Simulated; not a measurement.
**HfSnO4: a trial structure relaxed**

Where does this trial cell of HfSnO4 go when cell and atoms are let free?

Computed with an electronic-structure code (DFT PBE, scalar-relativistic, plane waves, PAW, unless a step's input says otherwise).

### 1 The structure to begin with

It takes space group P4/mmm (No. 123, tetragonal). The conventional cell has a = 3.901 Å, b = 3.901 Å, c = 5.517 Å, α = 90.00°, β = 90.00°, γ = 90.00°. Hf (site symmetry 4/mmm) has 8 O at 2.39 Å as nearest neighbours. Sn (site symmetry 4/mmm) is surrounded by 8 O at 2.39 Å. Around O (site symmetry 2mm) lie 2 Hf at 2.39 Å and 2 Sn at 2.39 Å.

Coordinates:

```cif
data_structure
_symmetry_space_group_name_H-M 'P 1'
_symmetry_Int_Tables_number 1
_cell_length_a 3.9011
_cell_length_b 3.9011
_cell_length_c 5.5170
_cell_angle_alpha 90.000
_cell_angle_beta 90.000
_cell_angle_gamma 90.000
_cell_volume 83.96
loop_
_atom_site_label
_atom_site_type_symbol
_atom_site_fract_x
_atom_site_fract_y
_atom_site_fract_z
_atom_site_occupancy
Hf1 Hf 0.00000 0.00000 0.00000 1
Sn1 Sn 0.50000 0.50000 0.50000 1
O1 O 0.50000 0.00000 0.25000 1
O2 O 0.00000 0.50000 0.75000 1
O3 O 0.50000 0.00000 0.75000 1
O4 O 0.00000 0.50000 0.25000 1
```

The start is an ordering of an alloy on its end members' structure types: elements ordered on the sites of the HfO2 type, Hf/Sn on Hf (P4/mmm, No. 123).

### 2 Probe: one point on a coarse mesh

Contents of input.yaml:

```yaml
crystal:
  lattice:
    - [3.90112977, 0.0, 0.0]
    - [0.0, 3.90112977, 0.0]
    - [0.0, 0.0, 5.51703063]
  atoms:
    - { symbol: Hf, position: [0.0, 0.0, 0.0] }
    - { symbol: Sn, position: [0.5, 0.5, 0.5] }
    - { symbol: O, position: [0.5, 0.0, 0.25] }
    - { symbol: O, position: [0.0, 0.5, 0.75] }
    - { symbol: O, position: [0.5, 0.0, 0.75] }
    - { symbol: O, position: [0.0, 0.5, 0.25] }
basis:
  ecutwfc: 420
kpoints:
  mp_grid: { grid: [4, 4, 4] }
hamiltonian:
  xc: pbe
scf:
  occupations: { method: gaussian, width: 0.1 }
  lower_state_search: "off"
output:
  forces: true
  stress: true
  eigenvalues: true
```

On the command line:

```bash
$ dft run input.yaml --threads 1 --pin off --max-ram 2560MiB --backend cpu --events-out ev --progress --plain --runs-dir out
```

Log, shortened:

```text
[...]
SCF converged after 6 iterations
Free energy (F): -24017.585279 eV
[...]
E sigma→0 (E₀):  -24017.583489 eV
Entropy (-TS):   -0.003581 eV (-0.597 meV/atom)
Fermi energy:    9.610195 eV
[...]
--- Forces (eV/Å), atoms counted from 1 ---
  atom   1  Hf    -0.00000000     0.00000000     0.00000000
  atom   2  Sn     0.00000000     0.00000000     0.00000000
  atom   3  O      0.00000000     0.00000000    -0.55523707
  atom   4  O      0.00000000     0.00000000     0.55523707
  atom   5  O      0.00000000     0.00000000     0.55523707
  atom   6  O      0.00000000     0.00000000    -0.55523707
[...]
--- Stress (GPa, compression-positive) ---
      -28.719113       0.000000       0.000000
        0.000000     -28.719113       0.000000
        0.000000       0.000000     -29.043852
  P = ⅓ Tr σ = -28.8274 GPa (-288.274 kbar)
--- Band table (eV; the first three rows and the last of 18) ---
[...]
```

Wall time 1.4 s (1 thread of AMD EPYC 9R45 (Zen 5), shared host); peak memory 0.4 GiB.

From the probe: pressure -28.8 GPa, largest force 0.56 eV/Å, gap on this mesh none (metal). A cheap, loose relaxation comes first.

### 3 Rough relaxation on the coarse mesh

Changes to input.yaml since step 2:

```diff
@@ -25 +25,6 @@
   eigenvalues: true
+relax:
+  adjacent_minimum: "off"
+  f_tol: 0.04
+  max_steps: 70
+  cell: { stress_tol: 0.4 }
```

On the command line:

```bash
$ dft run input.yaml --threads 1 --pin off --max-ram 2560MiB --backend cpu --events-out ev --progress --plain --runs-dir out
```

Log:

```text
Warning: RAYON_NUM_THREADS=1 ignored (pool sized by the plan → 1); use --threads N
Engine: dft, x86_64-unknown-linux-gnu
Pseudopotentials: kind: paw
Pseudopotential: Hf, paw, valence charge 26, recommended cutoff 420 eV (normal), Hf.paw
Pseudopotential: Sn, paw, valence charge 14, recommended cutoff 420 eV (normal), Sn.paw
Pseudopotential: O, paw, valence charge 6, recommended cutoff 420 eV (normal), O.paw
Functional definition: PBE
  parameter kappa = 0.804
  parameter beta = 0.06672455060314922
  exchange = pbe_x(kappa = kappa, mu = beta*pi^2/3)
  correlation = pbe_c(beta = beta)
Crystal: 6 atoms, lattice volume = 83.963 Å³
Basis set: ecut = 420 eV, 1659 PW (Γ), exchange–correlation on 54×54×80 points (8 copies of the dense FFT grid, shifted against one another)
Bands: 39, of which v1, the nominal top of the filled ones, is band 32 counted from 1 (31 counted from 0)
Symmetry: 16 space group operations
Space group: P4/mmm (ITA 123), of the structure as read, at distance tolerance 4.4e-5 Å
k-points: 18 of 64
Non-local potential: Hf, projectors of the file, l = 0: 3, l = 1: 2, l = 2: 2, l = 3: 3
Non-local potential: Sn, projectors of the file, l = 0: 2, l = 1: 2, l = 2: 2, l = 3: 2
Non-local potential: O, projectors of the file, l = 0: 2, l = 1: 2, l = 2: 1
PAW form: soft (Blöchl's): semilocal exchange-correlation on the pseudo side does not see the compensation charge
PAW one-centre angular grid: Hf, 590 points (default); XC on 64 Gauss nodes
PAW one-centre angular grid: Sn, 590 points (default); XC on 64 Gauss nodes
PAW one-centre angular grid: O, 110 points (default); XC on 64 Gauss nodes
Initial density: superposition of atomic densities (neutral atoms: chi_scale 0, normalization atom), corrected by the library's trained network
Initial wavefunctions: pseudopotential atomic-orbital guess
Functional: x = pbe(κ = 0.804, μ = 0.2195149727645171), c = pbe(β = 0.06672455060314922)
SCF iter   1: F=—  HF=-24017.591083 eV  |F-HF|=—  |Δ(HF+E_count)|=         —  Δρ=4.69e-3  dr2=2.63e-2  ethr=1.77e-3  ⟨swp⟩=5.3  Hψ=2481  notcnv=0  defer=4
preconditioner: auto → LDOS  [insulator: Δε(μ)=0.650 eV  Ē_g=16.994 eV  σ=0.100 eV  W_gap=0.68  n_scr=28 (ndim 8)  ℏωp=31.9 eV  f_vac=0.080  D(μ)=0.70/eV (n_scr^D=2)  ε∞_Penn≈4.5  β→1.0]
SCF iter   2: F=—  HF=-24017.615379 eV  |F-HF|=—  |Δ(HF+E_count)|=   2.43e-2  Δρ=1.00e-2  dr2=1.25e-1  ethr=4.11e-5  ⟨swp⟩=2.0  Hψ=1494  notcnv=0  defer=36
SCF iter   3: F=—  HF=-24017.585660 eV  |F-HF|=—  |Δ(HF+E_count)|=   2.97e-2  Δρ=1.31e-3  dr2=1.17e-3  ethr=4.11e-5  ⟨swp⟩=2.3  Hψ=1324  notcnv=0  defer=36
SCF iter   4: F=—  HF=-24017.585338 eV  |F-HF|=—  |Δ(HF+E_count)|=   3.22e-4  Δρ=2.10e-4  dr2=5.74e-5  ethr=1.83e-6  ⟨swp⟩=2.0  Hψ=1225  notcnv=0  defer=36
SCF iter   5: F=—  HF=-24017.585279 eV  |F-HF|=—  |Δ(HF+E_count)|=   5.92e-5  Δρ=4.03e-5  dr2=1.33e-6  ethr=8.98e-8  ⟨swp⟩=2.0  Hψ=1273  notcnv=0  defer=20
SCF iter   6: F=-24017.585279 eV  HF=-24017.585279 eV  |F-HF|=1.16e-7  |Δ(HF+E_count)|=   9.20e-9  Δρ=1.07e-5  dr2=6.52e-8  ethr=1.56e-10  ⟨swp⟩=7.9  Hψ=3632  notcnv=0
SCF 1 converged in 6 iterations: F = -24017.585279 eV  dr2 = 6.52e-8
relax step   1: F+E_penalty+E_count = -24017.58527915 eV  Δ(F+E_penalty+E_count) = +0.000e0 eV  max|allowed force component| = 5.552e-1 eV/Å  Δτ_max = 0.0000 Å  P = -28.827 GPa  Ω = 83.963 Å³  (6 SCF iters, dr2 threshold 1.00e-7 eV, accepted)
Crystal: 6 atoms, lattice volume = 72.357 Å³
Basis set: ecut = 420 eV, 1417 PW (Γ), exchange–correlation on 54×54×80 points (8 copies of the dense FFT grid, shifted against one another)
Initial density: handed on by an earlier stage of this run
Initial wavefunctions: those handed on with the density
iter 1 solved again at ethr=7.26e-4 eV; its pass at ethr=3.10e-3 eV (dr2=4.65e-1 eV) is discarded
SCF iter   1: F=—  HF=-24019.370737 eV  |F-HF|=—  |Δ(HF+E_count)|=         —  Δρ=2.00e-2  dr2=4.67e-1  ethr=7.26e-4  ⟨swp⟩=1.1  Hψ=3255  notcnv=0
preconditioner: auto → Resta (q_TF=auto, 2.673 Å⁻¹)  ε∞=4.7  [insulator: Δε(μ)=0.431 eV  Ē_g=17.890 eV  σ=0.100 eV  W_gap=1.00  n_scr=20 (ndim 8)  ℏωp=34.4 eV  f_vac=0.045  D(μ)=0.00/eV (n_scr^D=0)  ε∞_Penn≈4.7]
SCF iter   2: F=—  HF=-24019.254551 eV  |F-HF|=—  |Δ(HF+E_count)|=   1.16e-1  Δρ=7.96e-3  dr2=9.83e-2  ethr=7.26e-4  ⟨swp⟩=2.1  Hψ=1026  notcnv=0
SCF iter   3: F=—  HF=-24019.228793 eV  |F-HF|=—  |Δ(HF+E_count)|=   2.58e-2  Δρ=3.57e-3  dr2=1.28e-2  ethr=1.54e-4  ⟨swp⟩=2.2  Hψ=1115  notcnv=0  defer=18
SCF iter   4: F=—  HF=-24019.227134 eV  |F-HF|=—  |Δ(HF+E_count)|=   1.66e-3  Δρ=1.45e-3  dr2=1.87e-3  ethr=2.00e-5  ⟨swp⟩=2.0  Hψ=1267  notcnv=0  defer=21
SCF iter   5: F=—  HF=-24019.228509 eV  |F-HF|=—  |Δ(HF+E_count)|=   1.38e-3  Δρ=5.86e-4  dr2=2.67e-4  ethr=2.92e-6  ⟨swp⟩=2.0  Hψ=997  notcnv=0  defer=21
SCF iter   6: F=—  HF=-24019.228393 eV  |F-HF|=—  |Δ(HF+E_count)|=   1.16e-4  Δρ=2.68e-4  dr2=4.06e-5  ethr=4.18e-7  ⟨swp⟩=2.1  Hψ=1233  notcnv=0  defer=21
SCF iter   7: F=—  HF=-24019.228434 eV  |F-HF|=—  |Δ(HF+E_count)|=   4.10e-5  Δρ=9.92e-5  dr2=6.66e-6  ethr=6.34e-8  ⟨swp⟩=2.0  Hψ=1229  notcnv=0  defer=24
SCF iter   8: F=-24019.228454 eV  HF=-24019.228454 eV  |F-HF|=6.97e-7  |Δ(HF+E_count)|=   1.95e-5  Δρ=2.27e-5  dr2=3.70e-7  ethr=9.37e-10  ⟨swp⟩=7.5  Hψ=3523  notcnv=0
SCF 2 converged in 8 iterations: F = -24019.228454 eV  dr2 = 3.70e-7
relax step   2: F+E_penalty+E_count = -24019.22845449 eV  Δ(F+E_penalty+E_count) = -1.643e0 eV  max|allowed force component| = 3.637e-1 eV/Å  Δτ_max = 0.0348 Å  P = -12.209 GPa  Ω = 72.357 Å³  energy of the carried Pulay correction = +4.748e-2 eV  (8 SCF iters, dr2 threshold 6.00e-7 eV, accepted)
Crystal: 6 atoms, lattice volume = 63.883 Å³
Basis set: ecut = 420 eV, 1245 PW (Γ), exchange–correlation on 54×54×80 points (8 copies of the dense FFT grid, shifted against one another)
iter 1 solved again at ethr=5.06e-4 eV; its pass at ethr=3.10e-3 eV (dr2=3.24e-1 eV) is discarded
SCF iter   1: F=—  HF=-24019.341382 eV  |F-HF|=—  |Δ(HF+E_count)|=         —  Δρ=2.13e-2  dr2=3.24e-1  ethr=5.06e-4  ⟨swp⟩=1.1  Hψ=3461  notcnv=0
preconditioner: auto → Resta (q_TF=auto, 2.729 Å⁻¹)  ε∞=4.9  [insulator: Δε(μ)=1.245 eV  Ē_g=18.607 eV  σ=0.100 eV  W_gap=1.00  n_scr=20 (ndim 8)  ℏωp=36.6 eV  f_vac=0.036  D(μ)=0.00/eV (n_scr^D=0)  ε∞_Penn≈4.9]
SCF iter   2: F=—  HF=-24019.258187 eV  |F-HF|=—  |Δ(HF+E_count)|=   8.32e-2  Δρ=8.04e-3  dr2=6.75e-2  ethr=5.06e-4  ⟨swp⟩=2.1  Hψ=1035  notcnv=0
SCF iter   3: F=—  HF=-24019.242088 eV  |F-HF|=—  |Δ(HF+E_count)|=   1.61e-2  Δρ=3.40e-3  dr2=1.02e-2  ethr=1.05e-4  ⟨swp⟩=2.3  Hψ=1035  notcnv=0
SCF iter   4: F=—  HF=-24019.241236 eV  |F-HF|=—  |Δ(HF+E_count)|=   8.52e-4  Δρ=1.29e-3  dr2=1.18e-3  ethr=1.59e-5  ⟨swp⟩=2.0  Hψ=1279  notcnv=0
SCF iter   5: F=—  HF=-24019.242014 eV  |F-HF|=—  |Δ(HF+E_count)|=   7.78e-4  Δρ=5.71e-4  dr2=2.55e-4  ethr=1.84e-6  ⟨swp⟩=2.0  Hψ=1095  notcnv=0
SCF iter   6: F=—  HF=-24019.241933 eV  |F-HF|=—  |Δ(HF+E_count)|=   8.13e-5  Δρ=2.04e-4  dr2=2.14e-5  ethr=3.99e-7  ⟨swp⟩=2.0  Hψ=1261  notcnv=0
SCF iter   7: F=—  HF=-24019.241935 eV  |F-HF|=—  |Δ(HF+E_count)|=   2.00e-6  Δρ=7.22e-5  dr2=3.22e-6  ethr=3.34e-8  ⟨swp⟩=2.0  Hψ=1244  notcnv=0
SCF iter   8: F=-24019.241942 eV  HF=-24019.241942 eV  |F-HF|=5.12e-9  |Δ(HF+E_count)|=   6.62e-6  Δρ=1.38e-5  dr2=8.32e-8  ethr=9.37e-10  ⟨swp⟩=8.4  Hψ=3398  notcnv=0
SCF 3 converged in 8 iterations: F = -24019.241942 eV  dr2 = 8.32e-8
relax step   3: F+E_penalty+E_count = -24019.24194151 eV  Δ(F+E_penalty+E_count) = -1.349e-2 eV  max|allowed force component| = 1.205e0 eV/Å  Δτ_max = 0.0801 Å  P = +12.770 GPa  Ω = 63.883 Å³  energy of the carried Pulay correction = +8.687e-2 eV  (8 SCF iters, dr2 threshold 6.00e-7 eV, rejected (line search))
[... 15 lines left out ...]
relax step   4: F+E_penalty+E_count = -24019.46197454 eV  Δ(F+E_penalty+E_count) = -2.335e-1 eV  max|allowed force component| = 3.216e-2 eV/Å  Δτ_max = 0.0250 Å  P = -2.058 GPa  Ω = 68.161 Å³  energy of the carried Pulay correction = +6.643e-2 eV  (10 SCF iters, accepted)
[... 11 lines left out ...]
relax step   5: F+E_penalty+E_count = -24019.47007568 eV  Δ(F+E_penalty+E_count) = -8.101e-3 eV  max|allowed force component| = 2.741e-3 eV/Å  Δτ_max = 0.0027 Å  P = +0.027 GPa  Ω = 67.472 Å³  energy of the carried Pulay correction = +6.965e-2 eV  (6 SCF iters, dr2 threshold 6.00e-7 eV, accepted)
[... 11 lines left out ...]
relax step   6: F+E_penalty+E_count = -24019.44036879 eV  Δ(F+E_penalty+E_count) = +2.971e-2 eV  max|allowed force component| = 4.225e-3 eV/Å  Δτ_max = 0.0000 Å  P = -0.606 GPa  Ω = 67.472 Å³  stress off target by 6.81e-1 GPa  SCF on the basis re-selected at this cell (its energy is not comparable with the rows above)  (6 SCF iters)
[... 10 lines left out ...]
relax step   7: F+E_penalty+E_count = -24019.44185129 eV  Δ(F+E_penalty+E_count) = -1.483e-3 eV  max|allowed force component| = 3.260e-4 eV/Å  Δτ_max = 0.0001 Å  P = +0.029 GPa  Ω = 67.279 Å³  energy of the carried Pulay correction = +1.118e-3 eV  (5 SCF iters, dr2 threshold 6.00e-7 eV, accepted)
iter 1 solved again at ethr=3.11e-8 eV; its pass at ethr=3.10e-3 eV (dr2=1.99e-5 eV) is discarded
SCF iter   1: F=—  HF=-24019.441410 eV  |F-HF|=—  |Δ(HF+E_count)|=         —  Δρ=2.37e-5  dr2=2.20e-7  ethr=3.11e-8  ⟨swp⟩=3.9  Hψ=4561  notcnv=0
preconditioner: auto → Resta (q_TF=auto, 2.706 Å⁻¹)  ε∞=4.8  [insulator: Δε(μ)=0.698 eV  Ē_g=18.320 eV  σ=0.100 eV  W_gap=1.00  n_scr=20 (ndim 8)  ℏωp=35.6 eV  f_vac=0.058  D(μ)=0.00/eV (n_scr^D=0)  ε∞_Penn≈4.8]
SCF iter   2: F=—  HF=-24019.441304 eV  |F-HF|=—  |Δ(HF+E_count)|=   1.06e-4  Δρ=1.18e-5  dr2=8.44e-8  ethr=3.43e-10  ⟨swp⟩=2.7  Hψ=1321  notcnv=0
SCF iter   3: F=—  HF=-24019.441304 eV  |F-HF|=—  |Δ(HF+E_count)|=   1.35e-8  Δρ=7.48e-6  dr2=3.84e-8  ethr=1.32e-10  ⟨swp⟩=2.0  Hψ=1136  notcnv=0
SCF iter   4: F=-24019.441304 eV  HF=-24019.441304 eV  |F-HF|=2.03e-9  |Δ(HF+E_count)|=   5.97e-8  Δρ=2.19e-6  dr2=3.05e-9  ethr=6.00e-12  ⟨swp⟩=3.6  Hψ=3007  notcnv=0
SCF 8 converged in 4 iterations: F = -24019.441304 eV  dr2 = 3.05e-9
relax step   8: F+E_penalty+E_count = -24019.44130446 eV  Δ(F+E_penalty+E_count) = +5.468e-4 eV  max|allowed force component| = 4.127e-4 eV/Å  Δτ_max = 0.0000 Å  P = +0.010 GPa  Ω = 67.279 Å³  stress off target by 2.07e-2 GPa  SCF on the basis re-selected at this cell (its energy is not comparable with the rows above)  (4 SCF iters)
basis re-selected at this cell: Δ(F+E_penalty+E_count) = +5.468e-4 eV, ΔP = -0.019 GPa vs the last step (what re-selecting the basis moved, of the pressure what is left beyond the Pulay correction that the steps carried, after the strain that the cell walked since its last selection, with what the two solves' SCF thresholds leave and, on support functions, any second-order correction that the steps lacked; it is no measure of the basis error at this ecutwfc). This SCF's stress stands 2.07e-2 GPa from its target on what of the cell is left free (relax.cell.stress_tol is 4.00e-1 GPa) and its largest allowed force component is 4.13e-4 eV/Å (relax.f_tol is 4.00e-2 eV/Å): within both
SCF converged after 4 iterations
Free energy (F): -24019.441304 eV
Harris-Foulkes:  -24019.441304 eV  (|F-HF|=2.03e-9)
Internal energy: -24019.441304 eV  (E = F + TS)
E sigma→0 (E₀):  -24019.441304 eV
Fermi energy:    13.677662 eV
--- Per-component energies (eV) ---
  E_band       = -18.006308
  E_kinetic    = 1310.878072
  E_local      = -7501.155631  (includes V_loc(G=0)·N_el)
  E_nonlocal   = -1080.663243
  E_hartree    = 3538.886573
  E_xc         = -974.693336
  E_vxc        = -736.145421  (∫ρ·V_xc dr)
  E_paw        = -11706.224947  (= ΣΔE_a)
  E_vpaw       = 911.298950  (= ΣTr[D̂ρ^β])
  E_aug_tail   = 0.009836  (compensation charges beyond the density's cutoff)
  E_ewald      = -7606.478628
  E_smearing   = -0.000000  (= −TS)
  E_closure    = -0.000000  (closes the sum)
  Σ components = -24019.441304   (vs F -24019.441304, Δ=0.00e0)
--- Forces (eV/Å), atoms counted from 1 ---
  atom   1  Hf     0.00000000     0.00000000     0.00000000
  atom   2  Sn    -0.00000000    -0.00000000     0.00000000
  atom   3  O     -0.00000000     0.00000000     0.00041273
  atom   4  O      0.00000000     0.00000000    -0.00041273
  atom   5  O      0.00000000     0.00000000    -0.00041273
  atom   6  O     -0.00000000     0.00000000     0.00041273
  max |Σ_I F_I| component: 4.93e-28 eV/Å
--- Stress (GPa, compression-positive) ---
        0.003944       0.000000      -0.000000
        0.000000       0.003944       0.000000
       -0.000000       0.000000       0.020697
  P = ⅓ Tr σ = 0.0095 GPa (0.095 kbar)
--- Band table (eV; the first three rows and the last of 18) ---
  k-point 0: bands = ["-47.8036", "-16.5315", "-16.4066", "-16.4066", "-7.6296", "-7.2996", "-7.2996", "-7.2794", "-7.2121", "-5.7101", "-3.8642", "-2.9847", "-2.4811", "2.2990", "2.2990", "2.3285", "2.3349", "2.3349", "2.3377", "2.4359", "6.0395", "8.7756", "8.7756", "9.0151", "9.0151", "9.2262", "12.3456", "12.4983", "12.4983", "12.7122", "12.7122", "13.2602", "14.0255", "17.6321", "17.8228", "20.1786", "21.4807", "22.1017", "22.1017"]
  k-point 1: bands = ["-47.8036", "-16.5343", "-16.4066", "-16.4066", "-7.6219", "-7.2992", "-7.2992", "-7.2783", "-7.2121", "-5.4817", "-4.1903", "-3.0404", "-2.4496", "2.2992", "2.2992", "2.3179", "2.3358", "2.3358", "2.3377", "2.4307", "6.7200", "8.2605", "8.2605", "9.6271", "9.7067", "9.7067", "10.8059", "12.2193", "12.2193", "12.6395", "12.8378", "12.8378", "15.1640", "17.6875", "17.8241", "19.4000", "21.1941", "21.1941", "21.7908"]
  k-point 2: bands = ["-47.8036", "-16.5371", "-16.4066", "-16.4066", "-7.6141", "-7.2988", "-7.2988", "-7.2772", "-7.2120", "-4.8997", "-4.8651", "-3.0908", "-2.4235", "2.2994", "2.2994", "2.3092", "2.3366", "2.3366", "2.3378", "2.4258", "8.0329", "8.0329", "8.0448", "9.0424", "10.1721", "10.1721", "10.2651", "11.8069", "11.9230", "11.9230", "12.9246", "12.9246", "16.1388", "17.3427", "17.8254", "19.0394", "20.7857", "20.7857", "22.0805"]
  k-point 17: bands = ["-47.7957", "-16.6162", "-16.6162", "-16.4325", "-7.5628", "-7.5628", "-7.2676", "-7.2322", "-7.2125", "-4.0270", "-4.0270", "-2.8224", "-2.8224", "2.3061", "2.3202", "2.3202", "2.3210", "2.3210", "2.3427", "2.3427", "5.3373", "6.8211", "8.1763", "9.2556", "9.7128", "9.7128", "11.3388", "11.3388", "11.9031", "13.0024", "13.1422", "13.3021", "17.3829", "17.4443", "18.3645", "19.7488", "19.7488", "21.4115", "22.5112"]
--- Relaxed structure (6 steps of the walk, 5 accepted, 2 SCFs on fresh bases) ---
  F+E_penalty+E_count = -24019.44130446 eV   max|allowed force component| = 4.127e-4 eV/Å   (the final SCF, on the basis selected at the relaxed cell)
  cell:  # Å, volume = 67.2790 Å³
    - [3.6235507193755163, 2.8739792686739302e-33, 0.0]
    - [2.8739792686739302e-33, 3.6235507193755163, 0.0]
    - [0.0, 0.0, 5.124018404042329]
  atoms:
    - { symbol: Hf, position: [-6.016788105261988e-35, -5.399681632927426e-36, 0.0] }
    - { symbol: Sn, position: [0.5, 0.5, 0.5000000000000001] }
    - { symbol: O, position: [0.5, -5.3996816329274865e-36, 0.24872796076721243] }
    - { symbol: O, position: [2.622702507421894e-35, 0.5, 0.7512720392327874] }
    - { symbol: O, position: [0.5, -3.856915452091013e-36, 0.7512720392327874] }
    - { symbol: O, position: [2.3141492712546077e-35, 0.5, 0.24872796076721243] }
```

Wall time 12 s (1 thread of AMD EPYC 9R45 (Zen 5), shared host); peak memory 0.42 GiB.

Step by step:

| step | E - E(step 1) (eV/cell) | largest force component (eV/Å) | pressure (GPa) | volume (Å³) |
| --- | --- | --- | --- | --- |
| 1 | 0.0000 | 0.5552 | -28.83 | 83.96 |
| 2 | -1.6432 | 0.3637 | -12.21 | 72.36 |
| 3 | -1.6567 | 1.2054 | 12.77 | 63.88 |
| 4 | -1.8767 | 0.0322 | -2.06 | 68.16 |
| 5 | -1.8848 | 0.0027 | 0.03 | 67.47 |
| 6 | -1.8551 | 0.0042 | -0.61 | 67.47 |
| 7 | -1.8566 | 0.0003 | 0.03 | 67.28 |
| 8 | -1.8560 | 0.0004 | 0.01 | 67.28 |

Step 1 is the start. Steps 6, 8 each repeat the geometry before them on a plane-wave basis chosen anew, so the energy can jump there without any move. Step 3 was tried and not accepted. The walk judges its steps with a correction for the finite basis (Pulay term) that this column leaves out, so accepted steps can climb here and lower ones be refused.

|  | before | after | change |
| --- | --- | --- | --- |
| a (Å) | 3.901 | 3.624 | -7.1 % |
| b (Å) | 3.901 | 3.624 | -7.1 % |
| c (Å) | 5.517 | 5.124 | -7.1 % |
| volume (Å³/atom) | 13.99 | 11.21 | -19.9 % |
| shortest distance (Å) | 2.389 | 2.215 | -7.3 % |
| space group (0.01 Å) | P4/mmm | P4/mmm | same |

The run keeps the 16 symmetry operations of the start, so it could not have lowered the symmetry.

(Continued in part 2 of 2.)
